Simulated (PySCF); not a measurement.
# RbCd (quartet): changing the method

Aim: see what other levels and later steps give for RbCd (quartet).

The runs use PySCF 2.14.0; method and basis as typed in the scripts.

8 further runs of the same task are left out: 1 for a known fault of the program, 5 that didn't finish, 2 set aside as unsound or not needed.

**1. Where the work starts**

RbCd (quartet): 2 atoms, charge 0, spin multiplicity 4.

Bond lengths: Rb1–Cd2 3.287 Å.

**2. Base script**

Input file input.py:

```python
from pyscf import gto, scf, mp

mol = gto.M(
    atom='Rb 0 0 0; Cd 0 0 3.287',
    basis='crenbl',
    ecp={'Rb': 'crenbl', 'Cd': 'crenbl'},
    charge=0,
    spin=3,
    verbose=4,
)
mf = scf.UHF(mol)
mf.kernel()
mp.MP2(mf).kernel()
mf.dip_moment()
print('orbital energies (hartree):', [e[max(0, n-3):n+3].round(4) for e, n in zip(mf.mo_energy, mol.nelec)])
```

Started as:

```
$ python input.py
```

Standard output:

```text
PySCF version 2.14.0

[INPUT] verbose = 4
[INPUT] num. atoms = 2
[INPUT] num. electrons = 29
[INPUT] charge = 0
[INPUT] spin (= nelec alpha-beta = 2S) = 3
[INPUT] symmetry False subgroup None
[INPUT] Mole.unit = angstrom
[INPUT] Symbol           X                Y                Z      unit          X                Y                Z       unit  Magmom
[INPUT]  1 Rb     0.000000000000   0.000000000000   0.000000000000 AA    0.000000000000   0.000000000000   0.000000000000 Bohr   0.0
[INPUT]  2 Cd     0.000000000000   0.000000000000   3.287000000000 AA    0.000000000000   0.000000000000   6.211529771445 Bohr   0.0

nuclear repulsion = 28.9783687148159
number of shells = 24
number of NR pGTOs = 60
number of NR cGTOs = 60
basis = crenbl
ecp = {'Rb': 'crenbl', 'Cd': 'crenbl'}

******** <class 'pyscf.scf.uhf.UHF'> ********
method = UHF
initial guess = minao
damping factor = 0
level_shift factor = 0
DIIS = <class 'pyscf.scf.diis.CDIIS'>
diis_start_cycle = 1
diis_space = 8
diis_damp = 0
SCF conv_tol = 1e-09
SCF conv_tol_grad = None
SCF max_cycles = 50
direct_scf = True
direct_scf_tol = 1e-13
number electrons alpha = 16  beta = 13
Set gradient conv threshold to 3.16228e-05
init E= -150.020797494201

[... the frontier-level lines of each cycle are left out ...]

cycle= 1 E= -189.02114102932  delta_E=  -39  |g|= 1.72  |ddm|= 13.3
cycle= 2 E= -189.341724388864  delta_E= -0.321  |g|= 1.15  |ddm|= 2.31
cycle= 3 E= -189.60641518303  delta_E= -0.265  |g|= 0.082  |ddm|= 0.783
cycle= 4 E= -189.608775003069  delta_E= -0.00236  |g|= 0.00977  |ddm|= 0.152
cycle= 5 E= -189.609029758168  delta_E= -0.000255  |g|= 0.00337  |ddm|= 0.0833
cycle= 6 E= -189.609108873891  delta_E= -7.91e-05  |g|= 0.00204  |ddm|= 0.048
cycle= 7 E= -189.609163076763  delta_E= -5.42e-05  |g|= 0.00125  |ddm|= 0.0434
cycle= 8 E= -189.609196066206  delta_E= -3.3e-05  |g|= 0.000567  |ddm|= 0.044
cycle= 9 E= -189.609202658666  delta_E= -6.59e-06  |g|= 0.000173  |ddm|= 0.0209
cycle= 10 E= -189.609202991344  delta_E= -3.33e-07  |g|= 6.28e-05  |ddm|= 0.00343
cycle= 11 E= -189.609203022248  delta_E= -3.09e-08  |g|= 1.28e-05  |ddm|= 0.00108
cycle= 12 E= -189.60920302312  delta_E= -8.71e-10  |g|= 4.49e-06  |ddm|= 0.000206
Extra cycle  E= -189.60920302319  delta_E= -6.97e-11  |g|= 2.5e-06  |ddm|= 6.18e-05
converged SCF energy = -189.60920302319  <S^2> = 3.7538655  2S+1 = 4.0019323

******** <class 'pyscf.mp.ump2.UMP2'> ********
nocc = (np.int64(16), np.int64(13)), nmo = (60, 60)
E(UMP2) = -189.854107531451  E_corr = -0.244904508261454
E(SCS-UMP2) = -189.837031764738  E_corr = -0.227828741547987
E_corr(same-spin) = -0.0762192327297209
E_corr(oppo-spin) = -0.168685275531733
Dipole moment(X, Y, Z, Debye):  0.00000, -0.00000, -5.79019
orbital energies (hartree): [array([-0.3766, -0.1703, -0.1518, -0.0006,  0.0014,  0.0204]), array([-0.7468, -0.7445, -0.7425, -0.0165,  0.0075,  0.0189])]
```

Run time: 2.2 s. Hardware: 1 thread, shared host.

It gives: E(SCF) = -189.609203 Eh, 12 cycles, E(MP2) − E(SCF) = -0.24490 Eh, ⟨S²⟩ = 3.754, μ = 5.79 D (of the SCF density).

The bond length is a typed value, not an optimised one. The quartet is typed in the script; nothing here shows that it is the ground state.

**3. Frozen orbitals 1**

Run 1 changes frozen orbitals: none → 1.

input.py, as its differences from that of step 2:

```diff
@@ -12,3 +12,3 @@
 mf.kernel()
-mp.MP2(mf).kernel()
+mp.MP2(mf, frozen=1).kernel()
 mf.dip_moment()
```

Started as:

```
$ python input.py
```

Standard output:

```text
PySCF version 2.14.0

[INPUT] verbose = 4
[INPUT] num. atoms = 2
[INPUT] num. electrons = 29
[INPUT] charge = 0
[INPUT] spin (= nelec alpha-beta = 2S) = 3
[INPUT] symmetry False subgroup None
[INPUT] Mole.unit = angstrom
[INPUT] Symbol           X                Y                Z      unit          X                Y                Z       unit  Magmom
[INPUT]  1 Rb     0.000000000000   0.000000000000   0.000000000000 AA    0.000000000000   0.000000000000   0.000000000000 Bohr   0.0
[INPUT]  2 Cd     0.000000000000   0.000000000000   3.287000000000 AA    0.000000000000   0.000000000000   6.211529771445 Bohr   0.0

nuclear repulsion = 28.9783687148159
number of shells = 24
number of NR pGTOs = 60
number of NR cGTOs = 60
basis = crenbl
ecp = {'Rb': 'crenbl', 'Cd': 'crenbl'}

******** <class 'pyscf.scf.uhf.UHF'> ********
method = UHF
initial guess = minao
damping factor = 0
level_shift factor = 0
DIIS = <class 'pyscf.scf.diis.CDIIS'>
diis_start_cycle = 1
diis_space = 8
diis_damp = 0
SCF conv_tol = 1e-09
SCF conv_tol_grad = None
SCF max_cycles = 50
direct_scf = True
direct_scf_tol = 1e-13
number electrons alpha = 16  beta = 13
Set gradient conv threshold to 3.16228e-05
init E= -150.020797494201

[... the frontier-level lines of each cycle are left out ...]

cycle= 1 E= -189.02114102932  delta_E=  -39  |g|= 1.72  |ddm|= 13.3
cycle= 2 E= -189.341724388864  delta_E= -0.321  |g|= 1.15  |ddm|= 2.31
cycle= 3 E= -189.60641518303  delta_E= -0.265  |g|= 0.082  |ddm|= 0.783
cycle= 4 E= -189.608775003069  delta_E= -0.00236  |g|= 0.00977  |ddm|= 0.152
cycle= 5 E= -189.609029758168  delta_E= -0.000255  |g|= 0.00337  |ddm|= 0.0833
cycle= 6 E= -189.609108873891  delta_E= -7.91e-05  |g|= 0.00204  |ddm|= 0.048
cycle= 7 E= -189.609163076763  delta_E= -5.42e-05  |g|= 0.00125  |ddm|= 0.0434
cycle= 8 E= -189.609196066206  delta_E= -3.3e-05  |g|= 0.000567  |ddm|= 0.044
cycle= 9 E= -189.609202658666  delta_E= -6.59e-06  |g|= 0.000173  |ddm|= 0.0209
cycle= 10 E= -189.609202991344  delta_E= -3.33e-07  |g|= 6.28e-05  |ddm|= 0.00343
cycle= 11 E= -189.609203022248  delta_E= -3.09e-08  |g|= 1.28e-05  |ddm|= 0.00108
cycle= 12 E= -189.60920302312  delta_E= -8.71e-10  |g|= 4.49e-06  |ddm|= 0.000206
Extra cycle  E= -189.60920302319  delta_E= -6.97e-11  |g|= 2.5e-06  |ddm|= 6.18e-05
converged SCF energy = -189.60920302319  <S^2> = 3.7538655  2S+1 = 4.0019323

******** <class 'pyscf.mp.ump2.UMP2'> ********
nocc = (np.int64(15), np.int64(12)), nmo = (59, 59)
frozen orbitals 1
E(UMP2) = -189.824966623616  E_corr = -0.21576360042596
E(SCS-UMP2) = -189.807547025579  E_corr = -0.198344002389453
E_corr(same-spin) = -0.0698911362942685
E_corr(oppo-spin) = -0.145872464131692
Dipole moment(X, Y, Z, Debye):  0.00000, -0.00000, -5.79019
orbital energies (hartree): [array([-0.3766, -0.1703, -0.1518, -0.0006,  0.0014,  0.0204]), array([-0.7468, -0.7445, -0.7425, -0.0165,  0.0075,  0.0189])]
```

Run time: 2.1 s. Hardware: 1 thread, shared host.

Outcome: E(SCF) = -189.609203 Eh (no change), 12 cycles, E(MP2) − E(SCF) = -0.21576 Eh, ⟨S²⟩ = 3.754, μ = 5.79 D (of the SCF density).

[end of part 1 of 3]
